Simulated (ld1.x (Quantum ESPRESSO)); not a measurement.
# A TM potential for copper, from input to tests

Do these settings give a usable potential? It is generated, then checked for transferability, scattering, ghosts and hardness.

Method: ld1.x (Quantum ESPRESSO) 7.5, PBE, scalar-relativistic.

**1. The design**

Typed settings, in words:

```
element                        : copper (Cu, Z = 29)
type                           : norm-conserving Troullier–Martins (Kleinman–Bylander form)
frozen core                    : [Ne]
valence charge                 : 19
reference configuration        : 3s2 3p6 3d10 4s0.75 4p0 (charge +0.25)
partial waves                  : 3p (bound): rc 1.10 bohr; 3d (bound): rc 1.55 bohr; 3s (bound): rc 0.95 bohr
occupied shells without a wave : 4s
local potential                : the s channel
core correction                : a·sin(br)/r model core inside 0.45 bohr
```

An earlier all-electron run gives the scale for the radii.

All-electron outer shells of the reference configuration (PBE, scalar-relativistic, ld1.x):

```csv
shell,level (eV),outermost node (bohr),outermost maximum (bohr)
2s,-1064.40,0.07,0.20
2p,-918.91,–,0.16
3s,-116.68,0.29,0.61
3p,-74.13,0.26,0.62
3d,-7.02,–,0.60
4s,-6.31,0.89,2.24
4p,-1.99,0.97,3.30
```

**2. Generation**

The input, Cu.in:

```
 &input
   title='Cu', zed=29., rel=1, dft='PBE', iswitch=3,
   config='[Ar] 3d10 4s0.75 4p0',
   nld=3, rlderiv=1.70, eminld=-11.0, emaxld=5.0, deld=0.04
 /
 &inputp
   pseudotype=2, tm=.true., lloc=0,
   nlcc=.true., rcore=0.45,
   file_pseudopw='Cu.UPF', file_wfcaegen='ae.wfc', file_wfcncgen='nc.wfc', file_beta='beta', file_chi='chi'
 /
3
3P  2  1   6.00   0.00  1.10  1.10  0.0
3D  3  2  10.00   0.00  1.55  1.55  0.0
3S  1  0   2.00   0.00  0.95  0.95  0.0
 &test
   configts(1)='3s2 3p6 3d10 4s0.75 4p0'
 /
```

On the command line:

```console
$ ld1.x < Cu.in > Cu.out
```

What the program wrote to Cu.out (without the banner and most projector matrices):

```text
     Program LD1 v.7.5
     --------------------------- All-electron run ----------------------------

     Cu
     scalar relativistic calculation

     atomic number is 29.00
     dft =PBE   lsd =0 sic =0 latt =0  beta=0.20 tr2=1.0E-14
     Exchange-correlation= PBE
                           (   1   4   3   4   0   0   0)
     mesh =1199 r(mesh) = 100.25372 a.u. xmin = -7.00 dx = 0.01250
     1 Ry =  13.60569312 eV, c = 137.03599908

     n l     nl                  e(Ry)          e(Ha)          e(eV)
     1 0     1S 1( 2.00)      -650.6945      -325.3472     -8853.1496
     2 0     2S 1( 2.00)       -78.2319       -39.1160     -1064.3996
     2 1     2P 1( 6.00)       -67.5384       -33.7692      -918.9067
     3 0     3S 1( 2.00)        -8.5760        -4.2880      -116.6820
     3 1     3P 1( 6.00)        -5.4484        -2.7242       -74.1298
     3 2     3D 1(10.00)        -0.5163        -0.2582        -7.0247
     4 0     4S 1( 0.75)        -0.4638        -0.2319        -6.3106
     4 1     4P 1( 0.00)        -0.1464        -0.0732        -1.9913

     final scf error:  5.6E-15 reached in  25 iterations

     Etot =   -3309.601357 Ry,   -1654.800679 Ha,  -45029.420425 eV

     Ekin =    3358.835932 Ry,    1679.417966 Ha,   45699.290945 eV
     Encl =   -7965.006595 Ry,   -3982.503298 Ha, -108369.435458 eV
     Eh   =    1431.567757 Ry,     715.783879 Ha,   19477.471590 eV
     Exc  =    -134.998451 Ry,     -67.499226 Ha,   -1836.747501 eV

     normalization and overlap integrals

     s(1S/1S) =  1.000000  <r> =   0.0521  <r2> =    0.0037  r(max) =   0.0341
     s(2S/2S) =  1.000000  <r> =   0.2352  <r2> =    0.0653  r(max) =   0.1960
     s(2P/2P) =  1.000000  <r> =   0.2064  <r2> =    0.0523  r(max) =   0.1585
     s(3S/3S) =  1.000000  <r> =   0.7121  <r2> =    0.5866  r(max) =   0.6112
     s(3P/3P) =  1.000000  <r> =   0.7497  <r2> =    0.6655  r(max) =   0.6189
     s(3D/3D) =  1.000000  <r> =   1.0391  <r2> =    1.5337  r(max) =   0.6036
     s(4S/4S) =  1.000000  <r> =   2.8345  <r2> =    9.4390  r(max) =   2.2428
     s(4P/4P) =  1.000000  <r> =   4.4091  <r2> =   23.4488  r(max) =   3.3042

     ------------------------ End of All-electron run ------------------------

     --------------------- Generating NC pseudopotential ---------------------

      Generating local pot.: lloc=0, matching radius rcloc =   0.9500

      Computing core charge for nlcc:

       r > 0.45 : true rho core
       r < 0.45 : rho core = a sin(br)/r    a=  15.53  b=   6.07

      Integrated core pseudo-charge :   2.16

      Wfc   3P  rcut= 1.114  Using Troullier-Martins method

      Wfc   3D  rcut= 1.541  Using Troullier-Martins method

     ------------------- End of pseudopotential generation -------------------

     [... the all-electron block is printed once more ...]


     Computing logarithmic derivative in   1.69295
     Computing logarithmic derivative in   1.69295
     Computing the partial wave expansion
       no projector for channel:   0
     R is outside the sphere for l=    1 j= 0.00
     R is outside the sphere for l=    2 j= 0.00

     ---------------------- Testing the pseudopotential ----------------------

     Cu
     scalar relativistic calculation

     atomic number is 29.00   valence charge is 19.00
     dft =PBE   lsd =0 sic =0 latt =0  beta=0.20 tr2=1.0E-14
     mesh =1199 r(mesh) = 100.25372 xmin = -7.00 dx = 0.01250

     n l     nl             e AE (Ry)        e PS (Ry)    De AE-PS (Ry)
     1 0     3S   1( 2.00)       -8.57597       -8.57601        0.00004
     2 1     3P   1( 6.00)       -5.44844       -5.44846        0.00002
     3 2     3D   1(10.00)       -0.51631       -0.51631        0.00000
     2 0     4S   1( 0.75)       -0.46382       -0.48571        0.02188  !
     3 1     4P   1( 0.00)       -0.14636       -0.14851        0.00215

     eps = 5.1E-15  iter = 21

     Etot =   -3309.601357 Ry,   -1654.800679 Ha,  -45029.420425 eV
     Etotps =  -386.750210 Ry,    -193.375105 Ha,   -5262.004671 eV

     Ekin =     199.842551 Ry,      99.921276 Ha,    2718.996425 eV
     Encl =    -822.469444 Ry,    -411.234722 Ha,  -11190.266862 eV
     Ehrt =     338.152451 Ry,     169.076225 Ha,    4600.798475 eV
     Ecxc =     -42.292254 Ry,     -21.146127 Ha,    -575.415434 eV
     (Ecc =      -3.713433 Ry,      -1.856716 Ha,     -50.523828 eV)
     Epseu=     -59.983513 Ry,     -29.991757 Ha,    -816.117275 eV

     ---------------------- End of pseudopotential test ----------------------
```

It took 1.6 s on 1 thread, shared host. This counts the later configuration tests of the new file too.

All-electron and pseudo partial waves u(r) = r·R(r), from the program's wave files:

| r (bohr) | 3p AE | 3p PS |
| --- | --- | --- |
| 0.078 | -0.5299 | 0.0527 |
| 0.155 | -0.6027 | 0.1989 |
| 0.232 | -0.1915 | 0.4123 |
| 0.310 | 0.3360 | 0.6585 |
| 0.388 | 0.7721 | 0.8919 |
| 0.465 | 1.0559 | 1.0743 |
| 0.542 | 1.2027 | 1.1876 |
| 0.620 | 1.2444 | 1.2280 |
| 0.698 | 1.2129 | 1.2040 |
| 0.775 | 1.1386 | 1.1354 |
| 0.852 | 1.0414 | 1.0407 |
| 0.930 | 0.9337 | 0.9337 |
| 1.008 | 0.8257 | 0.8257 |
| 1.085 | 0.7240 | 0.7240 |
| 1.162 | 0.6299 | 0.6299 |
| 1.240 | 0.5438 | 0.5438 |
| 1.318 | 0.4672 | 0.4672 |
| 1.395 | 0.4005 | 0.4005 |
| 1.472 | 0.3425 | 0.3425 |
| 1.550 | 0.2915 | 0.2915 |
| 1.628 | 0.2475 | 0.2475 |
| 1.705 | 0.2102 | 0.2102 |
| 1.782 | 0.1784 | 0.1784 |
| 1.860 | 0.1508 | 0.1508 |
| 1.938 | 0.1273 | 0.1273 |
| 2.015 | 0.1077 | 0.1077 |

(Part 1 of 2 ends here.)
